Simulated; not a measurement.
# NiS2 (Vaesite): the cost of one run

Computed with an electronic-structure code (DFT PBE+U (U_eff = 6.2 eV on Ni 3d), scalar-relativistic, plane waves, PAW, unless a step's input says otherwise).

## 1. The structure to begin with

Symmetry: Pa-3, No. 205, cubic system. Conventional cell: a = 5.687 Å, b = 5.687 Å, c = 5.687 Å, α = 90.00°, β = 90.00°, γ = 90.00°. Around Ni (site symmetry -3) lie 6 S at 2.40 Å. S (site symmetry 3) is surrounded by 1 S at 2.06 Å and 3 Ni at 2.40 Å.

As a file:

```xyz
12
Lattice="5.6873 0.0000 0.0000 0.0000 5.6873 0.0000 0.0000 0.0000 5.6873" Properties=species:S:1:pos:R:3 pbc="T T T"
Ni    0.0000    0.0000    0.0000
Ni    2.8436    0.0000    2.8436
Ni    2.8436    2.8436    0.0000
Ni    0.0000    2.8436    2.8436
S     2.2493    2.2493    2.2493
S     0.5943    3.4380    5.0930
S     5.0930    0.5943    3.4380
S     3.4380    5.0930    0.5943
S     3.4380    3.4380    3.4380
S     5.0930    2.2493    0.5943
S     0.5943    5.0930    2.2493
S     2.2493    0.5943    5.0930
```

Starting moments: Ni 4.00 μB.

## 2. First run, at the start cell

Input file input.yaml:

```yaml
crystal:
  lattice:
    - [5.6873, 0.0, 0.0]
    - [0.0, 5.6873, 0.0]
    - [0.0, 0.0, 5.6873]
  atoms:
    - { symbol: Ni, position: [0.0, 0.0, 0.0], spin: 4.0 }
    - { symbol: Ni, position: [0.5, 0.0, 0.5], spin: 4.0 }
    - { symbol: Ni, position: [0.5, 0.5, 0.0], spin: 4.0 }
    - { symbol: Ni, position: [0.0, 0.5, 0.5], spin: 4.0 }
    - { symbol: S, position: [0.3955, 0.3955, 0.3955] }
    - { symbol: S, position: [0.1045, 0.6045, 0.8955] }
    - { symbol: S, position: [0.8955, 0.1045, 0.6045] }
    - { symbol: S, position: [0.6045, 0.8955, 0.1045] }
    - { symbol: S, position: [0.6045, 0.6045, 0.6045] }
    - { symbol: S, position: [0.8955, 0.3955, 0.1045] }
    - { symbol: S, position: [0.1045, 0.8955, 0.3955] }
    - { symbol: S, position: [0.3955, 0.1045, 0.8955] }
basis:
  ecutwfc: 420
  ecutrho_ratio: 4
kpoints:
  mp_grid: { grid: [3, 3, 3] }
hamiltonian:
  xc: pbe
  hubbard: { sites: [{ species: Ni, l: d, u_eff: 6.2 }] }
scf:
  occupations: { method: gaussian, width: 0.05 }
output:
  forces: true
  stress: true
  eigenvalues: true
  populations: true
  hubbard: { sites: [{ species: Ni, l: d }] }
magnetization:
  spin_polarized: true
```

On the command line:

```
$ dft run input.yaml --threads 8 --pin off --max-ram 22528MiB --backend cpu --events-out ev --progress --plain --runs-dir out
```

**Question.** How long does this run take on 8 threads of Arm Neoverse V2, shared host, and how much memory does it need?

About 3.4 s, with a peak of 0.8 GiB.
